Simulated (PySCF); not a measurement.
# B₃ClH₅N: core binding energies at several levels of theory, part 2 of 4

PySCF 2.14.0. Atoms count from 0. Earlier steps stand in the parts before.

## Step 4: Core holes by ΔSCF: PBE0, X2C

The job: settings as JSON, then the geometry in Å.

```
{"job": {"kind": "xps", "xc": "PBE0"}, "charge": 0, "multiplicity": 1}
B      1.970427     0.507575     1.040442
B      0.335056     0.582933     1.326597
Cl    -0.127885     0.950171     3.007205
B     -0.925416     0.328801     0.218725
N     -1.392334     1.296767    -0.664301
H      2.593720     1.500512     0.729219
H      2.600110    -0.524239     1.118751
H     -1.467945    -0.759099     0.191506
H     -2.171848     1.138884    -1.290517
H     -1.019846     2.235971    -0.722342
```

With the program's defaults for keys left out, this is: delta-SCF UKS PBE0, pcX-2 on the ionised atom, pcseg-1 elsewhere, spin-free X2C.

Output:

```text
ground state, core basis on atom 0 (B), 130 functions
  cycle   1  E = -593.45391643  |g| = 3.02e-01
  cycle   2  E = -593.45945043  |g| = 2.98e-01
  cycle   3  E = -593.47926292  |g| = 6.49e-02
  cycle   4  E = -593.48026533  |g| = 1.74e-02
  cycle   5  E = -593.48034457  |g| = 3.15e-03
  cycle   6  E = -593.48034578  |g| = 7.72e-04
  cycle   7  E = -593.48034762  |g| = 1.91e-04
  E(ground) = -593.48079780 Eh
hole in B 1s of atom 0
  cycle   1  E = -585.87766360  |g| = 1.15e+00
  cycle   2  E = -583.98132193  |g| = 1.83e+00
  cycle   3  E = -586.02829493  |g| = 6.82e-01
  cycle   4  E = -586.25617269  |g| = 2.14e-01
  cycle   5  E = -586.27939222  |g| = 1.47e-01
  cycle   6  E = -586.29170417  |g| = 3.15e-02
  cycle   7  E = -586.29261567  |g| = 2.22e-02
  cycle   8  E = -586.29309753  |g| = 1.46e-02
  cycle   9  E = -586.29362639  |g| = 1.26e-02
  cycle  10  E = -586.29443531  |g| = 1.20e-02
  cycle  11  E = -586.29467457  |g| = 5.53e-03
  cycle  12  E = -586.29471353  |g| = 1.40e-03
  cycle  13  E = -586.29472296  |g| = 6.79e-04
  cycle  14  E = -586.29472583  |g| = 2.48e-04
  E(ion) = -586.29515145 Eh   <S^2> = 1.0563   hole on atom = 1.000   binding energy = 195.531 eV
ground state, core basis on atom 1 (B), 130 functions
  cycle   1  E = -593.48315989  |g| = 4.59e-02
  cycle   2  E = -593.48314839  |g| = 1.53e-02
  cycle   3  E = -593.48315939  |g| = 1.41e-02
  cycle   4  E = -593.48322052  |g| = 1.61e-03
  cycle   5  E = -593.48322210  |g| = 2.58e-04
  E(ground) = -593.48329460 Eh
hole in B 1s of atom 1
  cycle   1  E = -585.86368245  |g| = 1.17e+00
  cycle   2  E = -583.83177214  |g| = 1.97e+00
  cycle   3  E = -586.06196619  |g| = 6.65e-01
  cycle   4  E = -586.26174333  |g| = 2.14e-01
  cycle   5  E = -586.28137898  |g| = 9.70e-02
  cycle   6  E = -586.28595972  |g| = 2.61e-02
  cycle   7  E = -586.28640056  |g| = 8.15e-03
  cycle   8  E = -586.28645099  |g| = 2.57e-03
  cycle   9  E = -586.28646419  |g| = 1.66e-03
  cycle  10  E = -586.28647082  |g| = 6.48e-04
  cycle  11  E = -586.28647261  |g| = 1.85e-04
  E(ion) = -586.28654443 Eh   <S^2> = 0.7778   hole on atom = 1.000   binding energy = 195.834 eV
ground state, core basis on atom 2 (Cl), 141 functions
  cycle   1  E = -593.67411768  |g| = 3.24e-01
  cycle   2  E = -593.67423241  |g| = 3.21e-02
  cycle   3  E = -593.67423460  |g| = 2.04e-02
  cycle   4  E = -593.67429551  |g| = 5.18e-03
  cycle   5  E = -593.67430281  |g| = 8.30e-04
  cycle   6  E = -593.67430289  |g| = 1.06e-04
  E(ground) = -593.67449891 Eh
hole in Cl 1s of atom 2
  cycle   1  E = -488.58989994  |g| = 5.51e+00
  cycle   2  E = -489.27719994  |g| = 1.98e+00
  cycle   3  E = -489.73169326  |g| = 5.29e-01
  cycle   4  E = -489.82661917  |g| = 1.75e-01
  cycle   5  E = -489.83841865  |g| = 7.77e-02
  cycle   6  E = -489.84096151  |g| = 1.17e-02
  cycle   7  E = -489.84103452  |g| = 4.29e-03
  cycle   8  E = -489.84104461  |g| = 6.58e-04
  cycle   9  E = -489.84104523  |g| = 1.03e-04
  E(ion) = -489.84133436 Eh   <S^2> = 0.7512   hole on atom = 1.000   binding energy = 2825.444 eV
hole in Cl 2p of atom 2
  cycle   1  E = -585.64151847  |g| = 1.66e+00
  cycle   2  E = -585.80074994  |g| = 1.09e+00
  cycle   3  E = -586.09627967  |g| = 1.34e-01
  cycle   4  E = -586.10207509  |g| = 9.28e-02
  cycle   5  E = -586.10563819  |g| = 2.92e-02
  cycle   6  E = -586.10605471  |g| = 3.76e-03
  cycle   7  E = -586.10606378  |g| = 9.64e-04
  cycle   8  E = -586.10606370  |g| = 3.76e-04
  E(ion) = -586.10630075 Eh   <S^2> = 0.7524   hole on atom = 1.001   binding energy = 205.941 eV
  2p3/2 = 205.308 eV   2p1/2 = 206.953 eV
ground state, core basis on atom 3 (B), 130 functions
  cycle   1  E = -593.48297345  |g| = 4.60e-02
  cycle   2  E = -593.48299342  |g| = 1.24e-02
  cycle   3  E = -593.48301325  |g| = 9.36e-03
  cycle   4  E = -593.48303810  |g| = 1.66e-03
  cycle   5  E = -593.48303909  |g| = 2.01e-04
  E(ground) = -593.48343222 Eh
hole in B 1s of atom 3
  cycle   1  E = -585.89929361  |g| = 1.17e+00
  cycle   2  E = -584.48585376  |g| = 1.68e+00
  cycle   3  E = -586.16729084  |g| = 4.64e-01
  cycle   4  E = -586.28655442  |g| = 2.47e-01
  cycle   5  E = -586.30965106  |g| = 1.13e-01
  cycle   6  E = -586.31536093  |g| = 2.34e-02
  cycle   7  E = -586.31569381  |g| = 9.77e-03
  cycle   8  E = -586.31579366  |g| = 4.14e-03
  cycle   9  E = -586.31584774  |g| = 2.75e-03
  cycle  10  E = -586.31588712  |g| = 1.01e-03
  cycle  11  E = -586.31589192  |g| = 3.26e-04
  E(ion) = -586.31624915 Eh   <S^2> = 0.7888   hole on atom = 1.000   binding energy = 195.029 eV
ground state, core basis on atom 4 (N), 130 functions
  cycle   1  E = -593.49939245  |g| = 7.26e-02
  cycle   2  E = -593.49934757  |g| = 2.08e-02
  cycle   3  E = -593.49929602  |g| = 2.64e-02
  cycle   4  E = -593.49943709  |g| = 6.74e-04
  cycle   5  E = -593.49943762  |g| = 1.21e-04
  E(ground) = -593.49976952 Eh
hole in N 1s of atom 4
  cycle   1  E = -577.92209115  |g| = 1.87e+00
  cycle   2  E = -577.67681371  |g| = 1.80e+00
  cycle   3  E = -578.59574849  |g| = 2.41e-01
  cycle   4  E = -578.61430633  |g| = 3.58e-02
  cycle   5  E = -578.61490098  |g| = 1.38e-02
  cycle   6  E = -578.61501915  |g| = 3.83e-03
  cycle   7  E = -578.61502802  |g| = 1.93e-03
  cycle   8  E = -578.61503046  |g| = 4.47e-04
  E(ion) = -578.61537349 Eh   <S^2> = 0.7602   hole on atom = 1.000   binding energy = 405.025 eV
```

Wall time 45 s (1 thread of Arm Neoverse N1, shared host); peak memory 0.53 GiB.

The holes in one table. −ε is the ground-state orbital energy:

```
       hole  stands for                environment  ΔSCF (eV; 2p as the shell's mean)  −ε (eV)   ⟨S²⟩
  B1s on B0          B0     boron bonded to B, 2 H                  195.53 (doubtful)    184.8  1.056
  B1s on B1          B1    boron bonded to 2 B, Cl                             195.83    185.2  0.778
Cl1s on Cl2         Cl2       chlorine bonded to B                            2825.44   2777.0  0.751
Cl2p on Cl2         Cl2       chlorine bonded to B                             205.86    197.4  0.752
  B1s on B3          B3    boron bonded to B, N, H                             195.03    184.3  0.789
  N1s on N4          N4  nitrogen bonded to B, 2 H                             405.03    392.0  0.760
```

Doubtful: the ion did not converge, its hole moved, or its ⟨S²⟩ is well above 0.75.

With the spin-orbit splitting: Cl2 2p3/2 205.31, 2p1/2 206.95 eV. The table gives each 2p level as the mean over the whole 2p shell (two parts 2p3/2, one part 2p1/2), which differs a little from the single hole in the log.

## Step 5: X-ray photoelectron lines: PBE, X2C

Same as in step 4 but for these lines:

```diff
@@ -1,2 +1,2 @@
-{"job": {"kind": "xps", "xc": "PBE0"}, "charge": 0, "multiplicity": 1}
+{"job": {"kind": "xps", "xc": "PBE"}, "charge": 0, "multiplicity": 1}
 B      1.970427     0.507575     1.040442
```

Level: delta-SCF UKS PBE, pcX-2 on the ionised atom, pcseg-1 elsewhere, spin-free X2C.

Output:

```text
ground state, core basis on atom 0 (B), 130 functions
  cycle   1  E = -593.37383995  |g| = 3.98e-01
  cycle   2  E = -593.34509320  |g| = 5.48e-01
  cycle   3  E = -593.41718639  |g| = 1.28e-01
  cycle   4  E = -593.42158077  |g| = 2.43e-02
  cycle   5  E = -593.42171582  |g| = 1.09e-02
  cycle   6  E = -593.42175446  |g| = 2.43e-03
  cycle   7  E = -593.42175740  |g| = 1.02e-03
  cycle   8  E = -593.42175911  |g| = 1.01e-04
  E(ground) = -593.42232517 Eh
hole in B 1s of atom 0
  cycle   1  E = -585.83054761  |g| = 1.16e+00
  cycle   2  E = -583.32130880  |g| = 2.14e+00
  cycle   3  E = -585.94084311  |g| = 7.38e-01
  cycle   4  E = -586.20605627  |g| = 3.18e-01
  cycle   5  E = -585.97072983  |g| = 5.86e-01
  cycle   6  E = -586.25718778  |g| = 5.00e-02
  cycle   7  E = -586.24607398  |g| = 1.31e-01
  cycle   8  E = -586.25337155  |g| = 8.95e-02
  cycle   9  E = -586.25633425  |g| = 6.77e-02
  cycle  10  E = -586.25969516  |g| = 2.24e-02
  cycle  11  E = -586.26009552  |g| = 2.52e-03
  cycle  12  E = -586.26010081  |g| = 1.38e-03
  cycle  13  E = -586.26010141  |g| = 8.54e-04
  cycle  14  E = -586.26010202  |g| = 8.31e-05
  E(ion) = -586.26064044 Eh   <S^2> = 1.1037   hole on atom = 1.000   binding energy = 194.879 eV
ground state, core basis on atom 1 (B), 130 functions
  cycle   1  E = -593.42395915  |g| = 5.70e-02
  cycle   2  E = -593.42380249  |g| = 2.77e-02
  cycle   3  E = -593.42369987  |g| = 3.29e-02
  cycle   4  E = -593.42404349  |g| = 5.03e-03
  cycle   5  E = -593.42405001  |g| = 1.00e-03
  cycle   6  E = -593.42404992  |g| = 2.07e-04
  E(ground) = -593.42411314 Eh
hole in B 1s of atom 1
  cycle   1  E = -585.81843971  |g| = 1.18e+00
  cycle   2  E = -583.08710100  |g| = 2.30e+00
  cycle   3  E = -585.98642325  |g| = 7.19e-01
  cycle   4  E = -586.18999283  |g| = 3.54e-01
  cycle   5  E = -586.23051055  |g| = 1.79e-01
  cycle   6  E = -586.24686592  |g| = 4.89e-02
  cycle   7  E = -586.24851286  |g| = 1.84e-02
  cycle   8  E = -586.24878530  |g| = 5.80e-03
  cycle   9  E = -586.24880554  |g| = 2.63e-03
  cycle  10  E = -586.24880990  |g| = 6.07e-04
  cycle  11  E = -586.24881158  |g| = 2.49e-04
  E(ion) = -586.24888115 Eh   <S^2> = 0.7799   hole on atom = 1.000   binding energy = 195.248 eV
ground state, core basis on atom 2 (Cl), 141 functions
  cycle   1  E = -593.61675112  |g| = 4.14e-01
  cycle   2  E = -593.61683600  |g| = 5.07e-02
  cycle   3  E = -593.61663827  |g| = 4.56e-02
  cycle   4  E = -593.61698061  |g| = 1.51e-02
  cycle   5  E = -593.61704829  |g| = 3.39e-03
  cycle   6  E = -593.61705108  |g| = 3.75e-04
  E(ground) = -593.61731307 Eh
hole in Cl 1s of atom 2
  cycle   1  E = -488.57593685  |g| = 5.56e+00
  cycle   2  E = -488.17992214  |g| = 2.63e+00
  cycle   3  E = -487.29771215  |g| = 2.16e+00
  cycle   4  E = -489.80148987  |g| = 2.26e-01
  cycle   5  E = -489.75566551  |g| = 3.58e-01
  cycle   6  E = -489.83413879  |g| = 9.52e-02
  cycle   7  E = -489.83773136  |g| = 2.81e-02
  cycle   8  E = -489.83815986  |g| = 6.59e-03
  cycle   9  E = -489.83818765  |g| = 1.24e-03
  cycle  10  E = -489.83818769  |g| = 3.95e-04
  E(ion) = -489.83856840 Eh   <S^2> = 0.7510   hole on atom = 1.000   binding energy = 2823.963 eV
hole in Cl 2p of atom 2
  cycle   1  E = -585.59526646  |g| = 1.67e+00
  cycle   2  E = -585.01409414  |g| = 1.66e+00
  cycle   3  E = -585.86409408  |g| = 6.02e-01
  cycle   4  E = -586.01594767  |g| = 3.23e-01
  cycle   5  E = -586.05363895  |g| = 1.36e-01
  cycle   6  E = -586.06435633  |g| = 2.68e-02
  cycle   7  E = -586.06476840  |g| = 5.71e-03
  cycle   8  E = -586.06478168  |g| = 2.53e-03
  cycle   9  E = -586.06478591  |g| = 4.18e-04
  E(ion) = -586.06509837 Eh   <S^2> = 0.7514   hole on atom = 1.001   binding energy = 205.506 eV
  2p3/2 = 204.847 eV   2p1/2 = 206.508 eV
ground state, core basis on atom 3 (B), 130 functions
  cycle   1  E = -593.42449711  |g| = 5.62e-02
  cycle   2  E = -593.42447852  |g| = 1.65e-02
  cycle   3  E = -593.42445853  |g| = 1.87e-02
  cycle   4  E = -593.42454911  |g| = 5.25e-03
  cycle   5  E = -593.42455634  |g| = 5.85e-04
  cycle   6  E = -593.42455664  |g| = 9.79e-05
  E(ground) = -593.42504549 Eh
hole in B 1s of atom 3
  cycle   1  E = -585.85198380  |g| = 1.18e+00
  cycle   2  E = -583.57834922  |g| = 2.06e+00
  cycle   3  E = -586.02142675  |g| = 5.97e-01
  cycle   4  E = -586.15944552  |g| = 4.86e-01
  cycle   5  E = -586.26075356  |g| = 1.69e-01
  cycle   6  E = -586.27316553  |g| = 5.37e-02
  cycle   7  E = -586.27451932  |g| = 2.45e-02
  cycle   8  E = -586.27494262  |g| = 4.00e-03
  cycle   9  E = -586.27495795  |g| = 1.61e-03
  cycle  10  E = -586.27496236  |g| = 6.33e-04
  cycle  11  E = -586.27496266  |g| = 3.09e-04
  E(ion) = -586.27540824 Eh   <S^2> = 0.7782   hole on atom = 1.000   binding energy = 194.552 eV
ground state, core basis on atom 4 (N), 130 functions
  cycle   1  E = -593.44054893  |g| = 9.12e-02
  cycle   2  E = -593.44029939  |g| = 3.92e-02
  cycle   3  E = -593.43984548  |g| = 6.05e-02
  cycle   4  E = -593.44062722  |g| = 4.13e-03
  cycle   5  E = -593.44063262  |g| = 5.54e-04
  cycle   6  E = -593.44063355  |g| = 2.67e-04
  E(ground) = -593.44103647 Eh
hole in N 1s of atom 4
  cycle   1  E = -577.87277322  |g| = 1.88e+00
  cycle   2  E = -573.64409984  |g| = 2.91e+00
  cycle   3  E = -578.07319011  |g| = 8.07e-01
  cycle   4  E = -578.48688454  |g| = 3.46e-01
  cycle   5  E = -578.54272468  |g| = 1.94e-01
  cycle   6  E = -578.56430365  |g| = 7.17e-02
  cycle   7  E = -578.56746748  |g| = 2.45e-02
  cycle   8  E = -578.56785551  |g| = 4.93e-03
  cycle   9  E = -578.56787358  |g| = 1.60e-03
  cycle  10  E = -578.56787583  |g| = 4.32e-04
  E(ion) = -578.56829614 Eh   <S^2> = 0.7583   hole on atom = 1.000   binding energy = 404.708 eV
```

It took 26 s on 1 thread of Arm Neoverse N1, shared host; peak memory 0.53 GiB.

The holes in one table. −ε is the ground-state orbital energy:

```csv
hole,stands for,environment,ΔSCF (eV; 2p as the shell's mean),−ε (eV),⟨S²⟩
B1s on B0,B0,"boron bonded to B, 2 H",194.88 (doubtful),177.2,1.104
B1s on B1,B1,"boron bonded to 2 B, Cl",195.25,177.6,0.780
Cl1s on Cl2,Cl2,chlorine bonded to B,2823.96,2748.4,0.751
Cl2p on Cl2,Cl2,chlorine bonded to B,205.40,190.1,0.751
B1s on B3,B3,"boron bonded to B, N, H",194.55,176.7,0.778
N1s on N4,N4,"nitrogen bonded to B, 2 H",404.71,381.2,0.758
```

Doubtful: the ion did not converge, its hole moved, or its ⟨S²⟩ is well above 0.75.

With the spin-orbit splitting: Cl2 2p3/2 204.85, 2p1/2 206.51 eV. The table gives each 2p level as the mean over the whole 2p shell (two parts 2p3/2, one part 2p1/2), which differs a little from the single hole in the log.

[end of part 2 of 4]
